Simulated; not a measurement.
# MnFePt2: from a guess to a relaxed structure, part 2 of 3

Aim: relax a trial structure of MnFePt2 and see where it ends.

DFT PBE, scalar-relativistic, plane waves, PAW.

**4. Final relaxation**

The end of the coarse run is made exact in the group found at a tolerance of 0.06 Å and reduced to its primitive cell.

File input.yaml:

```yaml
crystal:
  lattice:
    - [2.7042798113, 0.0, 0.0]
    - [0.0, 2.2001142993, 5.7196976628]
    - [0.0, -2.2001142993, 5.7196976628]
  atoms:
    - { symbol: Mn, position: [0.5, 0.4307634693, 0.4307634693], spin: 3.87 }
    - { symbol: Fe, position: [0.5, 0.7926898179, 0.7926898179], spin: 3.4 }
    - { symbol: Pt, position: [0.0, 0.2333290232, 0.2333290232], spin: 0.39 }
    - { symbol: Pt, position: [0.5, 0.0277346996, 0.0277346996], spin: 0.39 }
basis:
  ecutwfc: 420
kpoints:
  mp_grid: { grid: [18, 12, 12] }
hamiltonian:
  xc: pbe
scf:
  occupations: { method: gaussian, width: 0.1 }
output:
  forces: true
  stress: true
  eigenvalues: true
  populations: true
  write_density: true
  write_potential: true
  elf: true
  volumetric_format: npy
magnetization:
  spin_polarized: true
relax:
  adjacent_minimum: "off"
  f_tol: 0.01
  max_steps: 80
  cell: { stress_tol: 0.05 }
```

Started as:

```bash
> dft run input.yaml --threads 4 --pin off --max-ram 8192MiB --backend cpu --events-out ev --progress --plain --runs-dir out
```

Standard output:

```text
Warning: RAYON_NUM_THREADS=4 ignored (pool sized by the plan → 4); use --threads N
Engine: dft, x86_64-unknown-linux-gnu
Pseudopotentials: kind: paw
Pseudopotential: Mn, paw, valence charge 15, recommended cutoff 420 eV (normal), Mn.paw
Pseudopotential: Fe, paw, valence charge 16, recommended cutoff 420 eV (normal), Fe.paw
Pseudopotential: Pt, paw, valence charge 18, recommended cutoff 420 eV (normal), Pt.paw
Functional definition: PBE
  parameter kappa = 0.804
  parameter beta = 0.06672455060314922
  exchange = pbe_x(kappa = kappa, mu = beta*pi^2/3)
  correlation = pbe_c(beta = beta)
Crystal: 4 atoms, lattice volume = 68.061 Å³
Basis set: ecut = 420 eV, 1341 PW (Γ), exchange–correlation on 40×90×90 points (8 copies of the dense FFT grid, shifted against one another)
Bands: 46, of which v1, the nominal top of the filled ones, is band 34 counted from 1 (33 counted from 0)
Symmetry: 4 space group operations
Space group: Amm2 (ITA 38), of the structure as read, at distance tolerance 4.1e-5 Å
Magnetic group: BNS 38.187 (UNI 285), of the structure as read, at distance tolerance 4.1e-5 Å
k-points: 430 of 2592 (time reversal used)
Non-local potential: Mn, projectors of the file, l = 0: 3, l = 1: 2, l = 2: 3, l = 3: 1
Non-local potential: Fe, projectors of the file, l = 0: 3, l = 1: 2, l = 2: 3, l = 3: 1
Non-local potential: Pt, projectors of the file, l = 0: 3, l = 1: 2, l = 2: 2, l = 3: 1
PAW form: soft (Blöchl's): semilocal exchange-correlation on the pseudo side does not see the compensation charge
PAW one-centre angular grid: Mn, 590 points (default); XC on 64 Gauss nodes
PAW one-centre angular grid: Fe, 590 points (default); XC on 64 Gauss nodes
PAW one-centre angular grid: Pt, 590 points (default); XC on 64 Gauss nodes
Initial density: superposition of atomic densities (chi_scale 0.1, normalization cell, long waves kept (reshape's long-wave potential 0.04 eV rms))
Starting moments: Σ|m| = 8.05 μB on 4 of 4 sites
Initial wavefunctions: pseudopotential atomic-orbital guess
Functional: x = pbe(κ = 0.804, μ = 0.2195149727645171), c = pbe(β = 0.06672455060314922)
SCF iter   1: F=—  HF=-33425.206137 eV  |F-HF|=—  |Δ(HF+E_count)|=         —  Δρ=7.00e-2 (↑6.34e-2 ↓7.00e-2)  dr2=2.11e1  dr2_m=1.55e-1  M=7.646 μB ∫|m|=7.722 μB  β_m=0.30  ethr=3.10e-3  ⟨swp⟩=6.1  Hψ=135148  notcnv=0  defer=288
Mixer restart at iter 1: flushing history
preconditioner: auto → Kerker (q_TF=auto, 2.721 Å⁻¹)  [metal: Δε(μ)=0.003 eV  Ē_g=8.320 eV  σ=0.100 eV  W_gap=0.01  n_scr=18 (ndim 8)  ℏωp=26.6 eV  f_vac=0.024  D(μ)=4.64/eV (n_scr^D=50)]
spin=Collinear: Kerker preconditioning applied to the charge; magnetization (m = ρ↑ − ρ↓) channel mixes plain (no charge-response kernel on spin).
SCF iter   2: F=—  HF=-33425.080586 eV  |F-HF|=—  |Δ(HF+E_count)|=   1.26e-1  Δρ=4.27e-2 (↑3.35e-2 ↓4.27e-2)  dr2=9.31e0  dr2_m=8.09e-2  M=7.543 μB ∫|m|=7.659 μB  β_m=0.48  ethr=3.10e-3  ⟨swp⟩=2.9  Hψ=70583  notcnv=0  defer=3614
SCF iter   3: F=—  HF=-33424.721973 eV  |F-HF|=—  |Δ(HF+E_count)|=   3.59e-1  Δρ=1.45e-2 (↑1.13e-2 ↓1.45e-2)  dr2=1.59e0  dr2_m=1.01e-2  M=7.443 μB ∫|m|=7.635 μB  β_m=0.52  ethr=3.10e-3  ⟨swp⟩=2.7  Hψ=67339  notcnv=0  defer=3600
SCF iter   4: F=—  HF=-33424.456456 eV  |F-HF|=—  |Δ(HF+E_count)|=   2.66e-1  Δρ=1.00e-2 (↑9.91e-3 ↓1.00e-2)  dr2=2.91e-1  dr2_m=8.83e-3  M=7.333 μB ∫|m|=7.576 μB  β_m=0.74  ethr=2.37e-3  ⟨swp⟩=2.1  Hψ=52585  notcnv=0  defer=3545
SCF iter   5: F=—  HF=-33424.579511 eV  |F-HF|=—  |Δ(HF+E_count)|=         —  Δρ=8.34e-3 (↑4.08e-3 ↓8.34e-3)  dr2=9.45e-2  dr2_m=9.69e-3  M=7.344 μB ∫|m|=7.599 μB  β_m=0.74  ethr=4.35e-4  ⟨swp⟩=2.0  Hψ=61697  notcnv=0  defer=3560
Mixer restart at iter 5: flushing history
SCF iter   6: F=—  HF=-33424.602316 eV  |F-HF|=—  |Δ(HF+E_count)|=   2.28e-2  Δρ=1.04e-2 (↑1.04e-2 ↓5.97e-3)  dr2=2.38e-2  dr2_m=3.85e-2  M=7.513 μB ∫|m|=7.765 μB  β_m=0.74  ethr=1.41e-4  ⟨swp⟩=2.0  Hψ=67654  notcnv=0  defer=3562
SCF iter   7: F=—  HF=-33424.589944 eV  |F-HF|=—  |Δ(HF+E_count)|=   1.24e-2  Δρ=3.15e-3 (↑1.50e-3 ↓3.15e-3)  dr2=2.05e-2  dr2_m=8.19e-4  M=7.485 μB ∫|m|=7.742 μB  β_m=0.80  ethr=3.56e-5  ⟨swp⟩=2.0  Hψ=69572  notcnv=0  defer=3570
SCF iter   8: F=—  HF=-33424.587083 eV  |F-HF|=—  |Δ(HF+E_count)|=   2.86e-3  Δρ=1.50e-3 (↑1.43e-3 ↓1.50e-3)  dr2=3.81e-3  dr2_m=3.37e-4  M=7.581 μB ∫|m|=7.839 μB  β_m=0.90  ethr=3.05e-5  ⟨swp⟩=2.2  Hψ=63715  notcnv=0  defer=3571
SCF iter   9: F=—  HF=-33424.588536 eV  |F-HF|=—  |Δ(HF+E_count)|=   1.45e-3  Δρ=1.01e-3 (↑1.01e-3 ↓7.03e-4)  dr2=1.60e-3  dr2_m=4.68e-5  M=7.557 μB ∫|m|=7.816 μB  β_m=0.72  ethr=5.69e-6  ⟨swp⟩=2.4  Hψ=66993  notcnv=0  defer=3566
SCF iter  10: F=—  HF=-33424.588302 eV  |F-HF|=—  |Δ(HF+E_count)|=   2.34e-4  Δρ=3.51e-4 (↑3.51e-4 ↓3.38e-4)  dr2=3.54e-4  dr2_m=4.62e-5  M=7.561 μB ∫|m|=7.821 μB  β_m=0.84  ethr=2.39e-6  ⟨swp⟩=2.0  Hψ=63974  notcnv=0  defer=3566
SCF iter  11: F=—  HF=-33424.588302 eV  |F-HF|=—  |Δ(HF+E_count)|=   1.47e-7  Δρ=1.59e-4 (↑7.31e-5 ↓1.59e-4)  dr2=4.25e-5  dr2_m=4.42e-6  M=7.568 μB ∫|m|=7.828 μB  β_m=0.79  ethr=5.29e-7  ⟨swp⟩=2.1  Hψ=52505  notcnv=0  defer=3566
SCF iter  12: F=—  HF=-33424.588297 eV  |F-HF|=—  |Δ(HF+E_count)|=   4.72e-6  Δρ=1.64e-4 (↑1.64e-4 ↓9.36e-5)  dr2=1.14e-5  dr2_m=8.80e-6  M=7.569 μB ∫|m|=7.830 μB  β_m=0.90  ethr=6.35e-8  ⟨swp⟩=2.0  Hψ=50712  notcnv=0  defer=3566
SCF iter  13: F=—  HF=-33424.588298 eV  |F-HF|=—  |Δ(HF+E_count)|=   7.08e-7  Δρ=2.79e-5 (↑2.79e-5 ↓2.12e-5)  dr2=5.25e-7  dr2_m=2.90e-7  M=7.569 μB ∫|m|=7.830 μB  β_m=0.95  ethr=1.70e-8  ⟨swp⟩=2.2  Hψ=49541  notcnv=0  defer=3566
SCF iter  14: F=—  HF=-33432.968080 eV  |F-HF|=—  |Δ(HF+E_count)|=         —  Δρ=3.03e-1 (↑3.03e-1 ↓2.92e-1)  dr2=7.18e-2  dr2_m=5.52e1  M=0.806 μB ∫|m|=6.968 μB  β_m=1.00  ethr=7.83e-10  ⟨swp⟩=2.0  Hψ=65732  notcnv=0  defer=3566
Mixer restart at iter 14: flushing history
SCF iter  15: F=—  HF=-33424.722639 eV  |F-HF|=—  |Δ(HF+E_count)|=    8.25e0  Δρ=3.52e-2 (↑2.49e-3 ↓3.52e-2)  dr2=6.44e-1  dr2_m=1.90e-1  M=0.700 μB ∫|m|=7.123 μB  β_m=0.95  ethr=7.46e-5  ⟨swp⟩=3.6  Hψ=99027  notcnv=0  defer=3571
SCF iter  16: F=—  HF=-33424.815083 eV  |F-HF|=—  |Δ(HF+E_count)|=   9.24e-2  Δρ=3.31e-2 (↑3.31e-2 ↓2.50e-2)  dr2=1.63e0  dr2_m=1.84e-2  M=0.556 μB ∫|m|=7.308 μB  β_m=0.71  ethr=7.46e-5  ⟨swp⟩=3.7  Hψ=102014  notcnv=0  defer=4153
SCF iter  17: F=—  HF=-33424.581606 eV  |F-HF|=—  |Δ(HF+E_count)|=   2.33e-1  Δρ=7.96e-3 (↑5.33e-3 ↓7.96e-3)  dr2=4.26e-3  dr2_m=2.69e-2  M=0.598 μB ∫|m|=7.243 μB  β_m=0.86  ethr=7.46e-5  ⟨swp⟩=3.3  Hψ=90334  notcnv=0  defer=4338
SCF iter  18: F=—  HF=-33424.580678 eV  |F-HF|=—  |Δ(HF+E_count)|=   9.28e-4  Δρ=2.94e-3 (↑2.94e-3 ↓1.69e-3)  dr2=1.68e-2  dr2_m=7.33e-4  M=0.565 μB ∫|m|=7.303 μB  β_m=0.75  ethr=6.36e-6  ⟨swp⟩=2.0  Hψ=77645  notcnv=0  defer=4306
SCF iter  19: F=—  HF=-33424.578755 eV  |F-HF|=—  |Δ(HF+E_count)|=   1.92e-3  Δρ=1.25e-3 (↑1.25e-3 ↓1.25e-3)  dr2=1.81e-3  dr2_m=6.53e-4  M=0.561 μB ∫|m|=7.275 μB  β_m=0.67  ethr=6.36e-6  ⟨swp⟩=2.0  Hψ=71487  notcnv=0  defer=4304
SCF iter  20: F=—  HF=-33424.578538 eV  |F-HF|=—  |Δ(HF+E_count)|=   2.18e-4  Δρ=7.40e-4 (↑7.40e-4 ↓2.85e-4)  dr2=4.41e-4  dr2_m=5.61e-5  M=0.573 μB ∫|m|=7.265 μB  β_m=0.83  ethr=2.70e-6  ⟨swp⟩=2.0  Hψ=50417  notcnv=0  defer=4302
SCF iter  21: F=—  HF=-33424.578819 eV  |F-HF|=—  |Δ(HF+E_count)|=         —  Δρ=2.09e-4 (↑2.09e-4 ↓8.05e-5)  dr2=2.08e-5  dr2_m=1.02e-5  M=0.576 μB ∫|m|=7.265 μB  ethr=6.58e-7  ⟨swp⟩=2.3  Hψ=58550  notcnv=0  defer=4303
Mixer restart at iter 21: flushing history
SCF iter  22: F=—  HF=-33424.588298 eV  |F-HF|=—  |Δ(HF+E_count)|=         —  Δρ=1.04e-5 (↑9.33e-6 ↓1.04e-5)  dr2=2.23e-7  dr2_m=1.80e-8  M=7.569 μB ∫|m|=7.830 μB  β_m=0.83  ethr=7.83e-10  ⟨swp⟩=3.6  Hψ=110914  notcnv=0  defer=2150
SCF iter  23: F=—  HF=-33424.588298 eV  |F-HF|=—  |Δ(HF+E_count)|=   6.59e-8  Δρ=1.30e-5 (↑1.30e-5 ↓8.45e-6)  dr2=6.47e-8  dr2_m=5.81e-8  M=7.569 μB ∫|m|=7.830 μB  β_m=0.77  ethr=3.34e-10  ⟨swp⟩=2.0  Hψ=63923  notcnv=0  defer=2152
SCF iter  24: F=—  HF=-33424.588298 eV  |F-HF|=—  |Δ(HF+E_count)|=   2.07e-8  Δρ=5.82e-6 (↑1.52e-6 ↓5.82e-6)  dr2=6.65e-8  dr2_m=4.99e-9  M=7.569 μB ∫|m|=7.830 μB  β_m=0.88  ethr=9.66e-11  ⟨swp⟩=2.0  Hψ=57299  notcnv=0  defer=2149
SCF iter  25: F=—  HF=-33424.588298 eV  |F-HF|=—  |Δ(HF+E_count)|=  4.44e-10  Δρ=6.42e-6 (↑6.42e-6 ↓5.39e-6)  dr2=6.54e-8  dr2_m=5.62e-9  M=7.569 μB ∫|m|=7.830 μB  β_m=0.82  ethr=9.66e-11  ⟨swp⟩=2.0  Hψ=55700  notcnv=0  defer=2152
SCF iter  26: F=—  HF=-33424.588298 eV  |F-HF|=—  |Δ(HF+E_count)|=   1.62e-9  Δρ=4.80e-6 (↑4.80e-6 ↓2.39e-6)  dr2=2.53e-8  dr2_m=3.09e-9  M=7.569 μB ∫|m|=7.830 μB  β_m=0.91  ethr=9.66e-11  ⟨swp⟩=1.9  Hψ=43059  notcnv=0  defer=2151
SCF iter  27: F=-33424.588298 eV  HF=-33424.588298 eV  |F-HF|=7.68e-8  |Δ(HF+E_count)|=   2.10e-9  Δρ=6.69e-6 (↑3.13e-6 ↓6.69e-6)  dr2=7.82e-8  dr2_m=3.47e-9  M=7.569 μB ∫|m|=7.830 μB  ethr=3.78e-11  ⟨swp⟩=10.9  Hψ=242148  notcnv=0
SCF 1 converged in 27 iterations: F = -33424.588298 eV  dr2 = 7.82e-8
relax step   1: F+E_penalty+E_count = -33424.58829797 eV  Δ(F+E_penalty+E_count) = +0.000e0 eV  max|allowed force component| = 4.862e-2 eV/Å  Δτ_max = 0.0000 Å  P = +0.236 GPa  Ω = 68.061 Å³  (27 SCF iters, dr2 threshold 1.00e-7 eV, accepted)
[... 17 lines left out ...]
relax step   2: F+E_penalty+E_count = -33424.58871025 eV  Δ(F+E_penalty+E_count) = -4.123e-4 eV  max|allowed force component| = 1.553e-2 eV/Å  Δτ_max = 0.0038 Å  P = -0.004 GPa  Ω = 68.241 Å³  energy of the carried Pulay correction = -7.588e-5 eV  (10 SCF iters, dr2 threshold 4.00e-7 eV, accepted)
[... 15 lines left out ...]
relax step   3: F+E_penalty+E_count = -33424.58873660 eV  Δ(F+E_penalty+E_count) = -2.635e-5 eV  max|allowed force component| = 1.371e-2 eV/Å  Δτ_max = 0.0023 Å  P = +0.029 GPa  Ω = 68.237 Å³  energy of the carried Pulay correction = -7.443e-5 eV  (11 SCF iters, dr2 threshold 1.76e-8 eV, accepted)
[... 12 lines left out ...]
relax step   4: F+E_penalty+E_count = -33424.58874348 eV  Δ(F+E_penalty+E_count) = -6.877e-6 eV  max|allowed force component| = 1.214e-3 eV/Å  Δτ_max = 0.0008 Å  P = -0.004 GPa  Ω = 68.253 Å³  energy of the carried Pulay correction = -8.128e-5 eV  (8 SCF iters, dr2 threshold 1.98e-8 eV, accepted)
[... 23 lines left out ...]
relax step   5: F+E_penalty+E_count = -33424.58882501 eV  Δ(F+E_penalty+E_count) = -8.153e-5 eV  max|allowed force component| = 1.212e-3 eV/Å  Δτ_max = 0.0000 Å  P = -0.005 GPa  Ω = 68.253 Å³  stress off target by 1.01e-2 GPa  SCF on the basis re-selected at this cell (its energy is not comparable with the rows above)  (18 SCF iters)
basis re-selected at this cell: Δ(F+E_penalty+E_count) = -8.153e-5 eV, ΔP = -0.001 GPa vs the last step (what re-selecting the basis moved, of the pressure what is left beyond the Pulay correction that the steps carried, after the strain that the cell walked since its last selection, with what the two solves' SCF thresholds leave and, on support functions, any second-order correction that the steps lacked; it is no measure of the basis error at this ecutwfc). This SCF's stress stands 1.01e-2 GPa from its target on what of the cell is left free (relax.cell.stress_tol is 5.00e-2 GPa) and its largest allowed force component is 1.21e-3 eV/Å (relax.f_tol is 1.00e-2 eV/Å): within both
SCF converged after 18 iterations
Magnetization: 7.6123 μB (37.3062 up, 29.6938 down)
Absolute magnetization: 7.8745 μB (∫|ρ↑−ρ↓|, with the PAW one-centre terms)
Spin contamination: 0.2013 ħ² per cell (⟨S²⟩ above its minimum at these occupations)
Per-site moments (μB) at R_I (Å): [(3.5610770059134413, 1.0179073174120823), (3.101152689851049, 1.1017263074259345), (0.3914302238909355, 1.0839011298457488), (0.2912253086344536, 1.0179073174120823)]
Free energy (F): -33424.588825 eV
Harris-Foulkes:  -33424.588825 eV  (|F-HF|=2.18e-11)
Internal energy: -33424.566375 eV  (E = F + TS)
E sigma→0 (E₀):  -33424.577600 eV
Entropy (-TS):   -0.022450 eV (-5.613 meV/atom)
Fermi energy:    15.954414 eV
--- Per-component energies (eV) ---
  E_band       = -1001.035402
  E_kinetic    = 1921.335969
  E_local      = -8683.012094  (includes V_loc(G=0)·N_el)
  E_nonlocal   = 872.358684
  E_hartree    = 3486.352493
  E_xc         = -751.049884
  E_vxc        = -897.315952  (∫ρ·V_xc dr)
  E_paw        = -21582.034041  (= ΣΔE_a)
  E_vpaw       = -1187.108205  (= ΣTr[D̂ρ^β])
  E_aug_tail   = 0.001236  (compensation charges beyond the density's cutoff)
  E_ewald      = -8688.518737
  E_smearing   = -0.022450  (= −TS)
  E_closure    = -0.000000  (closes the sum)
  Σ components = -33424.588825   (vs F -33424.588825, Δ=0.00e0)
--- Forces (eV/Å), atoms counted from 1 ---
  atom   1  Mn     0.00000000     0.00000000     0.00010938
  atom   2  Fe     0.00000000     0.00000000     0.00025286
  atom   3  Pt     0.00000000     0.00000000    -0.00121249
  atom   4  Pt     0.00000000     0.00000000     0.00084944
  max |Σ_I F_I| component: 8.08e-7 eV/Å
--- Stress (GPa, compression-positive) ---
       -0.005996       0.000000       0.000000
        0.000000      -0.010132       0.000000
        0.000000       0.000000       0.002211
  P = ⅓ Tr σ = -0.0046 GPa (-0.046 kbar)
--- Band table (eV; the first three rows and the last of 860) ---
  k-point 0 ↑: bands = ["-82.7154", "-82.3076", "-72.9962", "-64.9368", "-39.1896", "-39.0415", "-38.8428", "-37.0205", "-36.8696", "-36.8530", "-36.5947", "-36.5503", "-36.3628", "-33.7228", "-33.6504", "-33.6022", "7.3952", "9.5562", "10.6860", "11.3144", "11.5957", "11.7515", "12.0508", "12.3147", "12.8481", "12.9232", "13.0169", "13.1123", "13.3971", "13.5824", "13.6583", "13.7580", "13.8137", "14.4257", "14.7533", "15.2268", "15.4808", "15.7584", "16.6713", "19.0799", "20.0128", "21.9478", "22.4195", "28.7217", "28.8496", "28.9133"]
[... 3 lines left out ...]
--- Relaxed structure (4 steps of the walk, 4 accepted, 1 SCFs on fresh bases) ---
  F+E_penalty+E_count = -33424.58882501 eV   max|allowed force component| = 1.212e-3 eV/Å   (the final SCF, on the basis selected at the relaxed cell)
  cell:  # Å, volume = 68.2533 Å³
    - [2.7126483519849627, 0.0, 0.0]
    - [0.0, 2.1996636310797704, 5.7193140458024585]
    - [0.0, -2.1996636310797704, 5.7193140458024585]
  atoms:
    - { symbol: Mn, position: [0.5, 0.4303123742432108, 0.4303123742432108] }
    - { symbol: Fe, position: [0.5, 0.792554765896206, 0.792554765896206] }
    - { symbol: Pt, position: [0.0, 0.233564387712231, 0.233564387712231] }
    - { symbol: Pt, position: [0.5, 0.02808548214835253, 0.02808548214835253] }
--- Löwdin populations: 4 sites ---
  site symbol       q [e]    m [muB]
     0     Mn     14.5111     3.8895
     1     Fe     15.5693     3.1107
     2     Pt     18.1025     0.4071
     3     Pt     18.1512     0.2914
  spilling = 0.009940 (of n_electrons = 67.000000)
```

Run time: 9.7 min. Hardware: 4 threads of Intel Xeon Platinum 8259CL at 2.50GHz (Skylake/Cascade Lake), shared host; peak memory 2.8 GiB.

Step by step:

| step | E - E(step 1) (eV/cell) | largest force component (eV/Å) | pressure (GPa) | volume (Å³) |
| --- | --- | --- | --- | --- |
| 1 | 0.0000 | 0.0486 | 0.24 | 68.06 |
| 2 | -0.0004 | 0.0155 | 0.00 | 68.24 |
| 3 | -0.0004 | 0.0137 | 0.03 | 68.24 |
| 4 | -0.0004 | 0.0012 | 0.00 | 68.25 |
| 5 | -0.0005 | 0.0012 | 0.00 | 68.25 |

Step 1 is the start. Step 5 repeats the geometry before it on a plane-wave basis chosen anew for that cell, so its energy need not be comparable with the rows above.

Lengths and angles in the start's conventional setting:

|  | before | after | change |
| --- | --- | --- | --- |
| a (Å) | 2.704 | 2.713 | +0.3 % |
| b (Å) | 4.400 | 4.399 | 0.0 % |
| c (Å) | 11.439 | 11.439 | 0.0 % |
| volume (Å³/atom) | 17.02 | 17.06 | +0.3 % |
| shortest distance (Å) | 2.464 | 2.468 | +0.2 % |
| space group (0.01 Å) | Amm2 | Amm2 | same |

The run keeps the 4 symmetry operations of the start, so it could not have lowered the symmetry.

By site:

```csv
atom,moment in the atom's sphere (μB),Löwdin electrons
Mn1,3.56,14.51
Fe2,3.10,15.57
Pt3,0.39,18.10
Pt4,0.29,18.15
```

The Löwdin counts miss 0.67 of the 67 electrons, which the atomic orbitals do not span, so they are no charges.

Axes a, b and c in the maps are those of this run's conventional cell (a, b, c = 2.713, 4.399, 11.439 Å).

Density in a lattice plane of the grid's cell (edges 4.40 and 11.44 Å, at 0.500 of the third edge), which holds Mn and Fe and Pt.

Ten even steps from ' ' (0.04 e/Å³) to '@' (31.42 e/Å³):
```
        ::**::      
        ..==..      
..                  
@@--              --
::..              ..
                    
                    
                    
        ::--::      
        ..--..      
**::              ::
==..              ..
          ..        
        --@@--      
        ..::..      
                    
                    
                    
--::              ::
--..              ..
```
Columns run along the first of these edges and rows up along the second, over one cell in 10 and 20 even steps from the bottom left corner. Atoms in the plane (fractional): Mn at (0.00, 0.43), Mn at (0.50, 0.93), Fe at (0.00, 0.79), Fe at (0.50, 0.29), Pt at (0.00, 0.03), Pt at (0.50, 0.53).

ELF in the same plane.

Ten even steps from ' ' (0.07) to '@' (0.87):
```
------..##@@##..----
::--::..**%%**..::--
--::..............::
@@**..::--::--::..**
**==..::------::..==
    ..::::::::::..  
    ....::::::....  
    ....--==--....  
  ..::==######==::..
::..::==**##**==::..
@@##..----------..##
%%**..::--::--::..**
........::--::......
::--::..**@@**..::--
----::..==**==..::--
::::::..      ..::::
::::....      ....::
==--....      ....--
####==::..  ..::==##
##**==::..::..::==**
```
Columns run along the first of these edges and rows up along the second, over one cell in 10 and 20 even steps from the bottom left corner. Atoms in the plane (fractional): Mn at (0.00, 0.43), Mn at (0.50, 0.93), Fe at (0.00, 0.79), Fe at (0.50, 0.29), Pt at (0.00, 0.03), Pt at (0.50, 0.53).

Both are smooth fields of the valence electrons: close to the nuclei they are not physical.

Spin density (up less down) in a lattice plane of the grid's cell (edges 4.40 and 11.44 Å, at 0.500 of the third edge), which holds Mn and Fe and Pt.

Ten even steps from '0' (-0.01 e/Å³) to '9' (6.97 e/Å³):
```
0000272000
0000151000
1000000000
9200000002
2000000000
0000000000
0000000000
0000000000
0000000000
0000000000
7200000002
5100000001
0000010000
0000292000
0000020000
0000000000
0000000000
0000000000
0000000000
0000000000
```
Columns run along the first of these edges and rows up along the second, over one cell in 10 and 20 even steps from the bottom left corner. Atoms in the plane (fractional): Mn at (0.00, 0.43), Mn at (0.50, 0.93), Fe at (0.00, 0.79), Fe at (0.50, 0.29), Pt at (0.00, 0.03), Pt at (0.50, 0.53).

(Continued in part 3 of 3.)
